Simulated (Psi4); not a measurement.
**wB97M-V/cc-pVDZ run of AlNH3OF (SMILES [NH2][Al]([OH])[F])**

What is the vertical ionisation energy of AlNH3OF at wB97M-V/cc-pVDZ? 

The calculation is run with Psi4 1.11.

**1. The structure to begin with**

The species is AlNH3OF (7 atoms), meant as a singlet with charge 0. SMILES: `[NH2][Al]([OH])[F]`. Geometry: relaxed at PBE0-D4/def2-TZVP. This is one conformer, not always the lowest.

Bond lengths: N1–Al2 1.755 Å, Al2–O3 1.685 Å, Al2–F4 1.644 Å, N1–H5 1.006 Å, N1–H6 1.006 Å, O3–H7 0.954 Å. Angles: N1–Al2–O3 124.9°, N1–Al2–F4 118.1°, O3–Al2–F4 117.0°, Al2–N1–H5 123.7°, Al2–N1–H6 125.7°, Al2–O3–H7 124.9°, H5–N1–H6 110.6°.

**2. A single-point energy at wB97M-V/cc-pVDZ**

Input file calc.in:

```
memory 2.2 GB

molecule system {
  0 1
  N     -0.569800     0.926800    -0.530800
  Al    -0.133300    -0.630000     0.151800
  O      1.368400    -1.004200     0.819000
  F     -1.265600    -1.822100     0.146500
  H     -1.473200     1.130200    -0.925100
  H      0.029600     1.732300    -0.586700
  H      2.105200    -0.401000     0.879500
  units angstrom
  symmetry c1
}

set {
  basis cc-pVDZ
  puream true
  e_convergence 1e-09
  d_convergence 1e-08
  scf_type pk
  dft_radial_points 99
  dft_spherical_points 590
}

E, wfn = energy('wb97m-v', return_wfn=True)
```

Run with:

```sh
$ psi4 calc.in calc.out -n 1
```

calc.out, cut to the lines that bear on the results:

```text
[...]
  Running in c1 symmetry.
[...]
  Nuclear repulsion =  160.681135521526329
[...]
  Multiplicity = 1
[...]
  Nalpha       = 20
  Nbeta        = 20
[...]
    Number of basis functions: 75
[...]
   @RKS iter   1:  -473.78098302655468   -8.22878e-01   1.25719e-02 DIIS/ADIIS
[...]
   @RKS iter  12:  -474.13585342945976   -1.76215e-12   1.75734e-09 DIIS
[...]
    Orbital Energies [Eh]
    ---------------------
    Doubly Occupied:
       1A    -56.331266     2A    -24.868145     3A    -19.329579
       4A    -14.490491     5A     -4.308386     6A     -2.823735
       7A     -2.821282     8A     -2.819700     9A     -1.264492
      10A     -1.100353    11A     -0.950680    12A     -0.616277
      13A     -0.584360    14A     -0.551243    15A     -0.515122
      16A     -0.501225    17A     -0.486476    18A     -0.437557
      19A     -0.427776    20A     -0.361896
[...]
  @RKS Final Energy:  -474.13585342945976
   => Energetics <=
    Nuclear Repulsion Energy =            160.6811355215263291
    One-Electron Energy =                -977.2294879790990763
    Two-Electron Energy =                 376.1836174018126826
    DFT Exchange-Correlation Energy =     -33.9372764434734933
    Empirical Dispersion Energy =           0.0000000000000000
    VV10 Nonlocal Energy =                  0.1661580697737617
    Total Energy =                       -474.1358534294597575
[...]
 Multipole Moments:
 ------------------------------------------------------------------------------------
     Multipole            Electronic (a.u.)      Nuclear  (a.u.)        Total (a.u.)
 ------------------------------------------------------------------------------------
 L = 1.  Multiply by 2.5417464519 to convert [e a0] to [Debye]
 Dipole X            :         -1.6288824            2.1020419            0.4731596
 Dipole Y            :         -3.9407074            5.2268855            1.2861781
 Dipole Z            :          0.7437665           -1.0084989           -0.2647324
 Magnitude           :                                                    1.3957856
[...]
```

Run time: 2.1 min. Hardware: 1 thread of AMD EPYC 7R43 (Zen 3), shared host; peak memory 1.2 GiB.

**3. The doublet cation at the same level**

Input file calc.dat:

```
memory 2200 mb

molecule molecule1 {
  1 2
  N     -0.569800     0.926800    -0.530800
  Al    -0.133300    -0.630000     0.151800
  O      1.368400    -1.004200     0.819000
  F     -1.265600    -1.822100     0.146500
  H     -1.473200     1.130200    -0.925100
  H      0.029600     1.732300    -0.586700
  H      2.105200    -0.401000     0.879500
  symmetry c1
}

set basis cc-pVDZ
set reference uks
set puream true
set e_convergence 1e-09
set d_convergence 1e-08
set scf_type pk
set dft_radial_points 99
set dft_spherical_points 590
set maxiter 100

energy('wb97m-v')
```

Run with:

```sh
$ psi4 calc.dat calc.out -n 1
```

calc.out, cut to the lines that bear on the results:

```text
[...]
  Running in c1 symmetry.
[...]
  Nuclear repulsion =  160.681135521526329
[...]
  Multiplicity = 2
[...]
  Nalpha       = 20
  Nbeta        = 19
[...]
    Number of basis functions: 75
[...]
   @UKS iter   1:  -473.52516447848905   -5.67059e-01   9.99588e-03 DIIS/ADIIS
[...]
   @UKS iter  15:  -473.75953654287662   -5.68434e-12   8.23261e-09 DIIS
[...]
   @S^2 Observed:                7.540854600E-01
[...]
    Orbital Energies [Eh]
    ---------------------
    Alpha Occupied:
       1A    -56.592629     2A    -25.074063     3A    -19.544740
       4A    -14.904671     5A     -4.569249     6A     -3.084272
       7A     -3.082487     8A     -3.080228     9A     -1.467331
      10A     -1.346102    11A     -1.308670    12A     -0.949694
      13A     -0.901864    14A     -0.812880    15A     -0.790120
      16A     -0.735002    17A     -0.698234    18A     -0.692590
      19A     -0.650325    20A     -0.632917
    Alpha Virtual:
      21A     -0.171100    22A     -0.123636    23A     -0.087665
      24A     -0.069893    25A     -0.064402    26A      0.005788
[...]
  @UKS Final Energy:  -473.75953654287662
   => Energetics <=
    Nuclear Repulsion Energy =            160.6811355215263291
    One-Electron Energy =                -966.8415952791463042
    Two-Electron Energy =                 365.9990040538127687
    DFT Exchange-Correlation Energy =     -33.7614367942009466
    Empirical Dispersion Energy =           0.0000000000000000
    VV10 Nonlocal Energy =                  0.1633559551314944
    Total Energy =                       -473.7595365428766172
[...]
 Multipole Moments:
 ------------------------------------------------------------------------------------
     Multipole            Electronic (a.u.)      Nuclear  (a.u.)        Total (a.u.)
 ------------------------------------------------------------------------------------
 L = 1.  Multiply by 2.5417464519 to convert [e a0] to [Debye]
 Dipole X            :         -1.9941438            2.1020419            0.1078981
 Dipole Y            :         -1.7280759            5.2268855            3.4988096
 Dipole Z            :         -0.1346501           -1.0084989           -1.1431490
 Magnitude           :                                                    3.6824041
[...]
```

It took 2.8 min on 1 thread of AMD EPYC 7R43 (Zen 3), shared host; peak memory 1.2 GiB.

**4. What came out**

At wB97M-V/cc-pVDZ:

| quantity | value |
| --- | --- |
| singlet AlNH3OF: total energy | -474.13585 Eh |
| singlet AlNH3OF: dipole moment | 3.55 D |
| singlet AlNH3OF: HOMO energy | -9.85 eV |
| singlet AlNH3OF: LUMO energy | 1.66 eV |
| singlet AlNH3OF: HOMO–LUMO gap | 11.51 eV |
| doublet cation: total energy | -473.75954 Eh |
| doublet cation: HOMO energy (highest over α and β) | -16.94 eV |
| doublet cation: LUMO energy (lowest over α and β) | -10.59 eV |
| doublet cation: ⟨S²⟩ | 0.754 |
| vertical ionisation energy (to the doublet cation) | 10.240 eV |

The vertical ionisation energy comes to 10.24 eV (988 kJ/mol). The negative HOMO energy of the first species, 9.85 eV, lies 0.39 eV below that difference.
